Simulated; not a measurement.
The system is MoSe.

```
Mo Se
1.0
     3.50023    0.00000    0.00000
     0.00000    3.50023    0.00000
     0.00000    0.00000    3.50023
Mo Se
1 1
Direct
  0.00000 0.00000 0.00000
  0.50000 0.50000 0.50000
```

The cell was built by a generator and needn't be a form met in nature.

* Program: an electronic-structure code
* Task: relaxation of cell and atoms
* Functional: HSE03
* Potentials or basis: built-in PAW
* Cutoff: 420 eV (not typed: the program's choice for these potentials)
* k mesh: 4 × 4 × 4
* Occupations: fermi-dirac, width 0.05 eV
* Spin: no spin polarisation

At the start: volume 21.44 Å³/atom.

Where does the relaxation end?

It ends after 6 steps and the volume is 14.98 Å³/atom (-30.1 %); space group Pm-3m (No. 221, to 0.05 Å).

Step by step:
```csv
step,energy change (eV),largest force (eV/Å),volume (Å³)
1,0.0000,0.0000,42.88
2,-1.0982,0.0000,36.91
3,-1.7599,0.0000,31.52
4,-1.8064,0.0000,29.62
5,-1.8088,0.0000,29.96
6,-1.8069,0.0000,29.96
```

Final structure:
```yaml
crystal:
  lattice:
    - [3.10569, 0.00000, 0.00000]
    - [0.00000, 3.10569, 0.00000]
    - [0.00000, 0.00000, 3.10569]
  atoms:
    - { symbol: Mo, position: [0.00000, 0.00000, 0.00000] }
    - { symbol: Se, position: [0.50000, 0.50000, 0.50000] }
```

Caveat: the k mesh is coarse (spacing up to 0.45 Å⁻¹), so the values aren't converged, least of all with exact exchange; the volume moved by over 15 %; the plane-wave basis is chosen anew once the cell has moved, so the energies of steps on either side of that aren't comparable; the PAW data sets come from PBE, with cores solved anew for the run's functional, which leaves a small shift of forces and pressure.

Run time: the HSE03 cell relaxation behind this (2 atoms in its input) took 88 s of wall time on one NVIDIA H100 GPU, with 2 threads of AMD EPYC 7R13 (Zen 3). The host was shared, and the program was a development build.
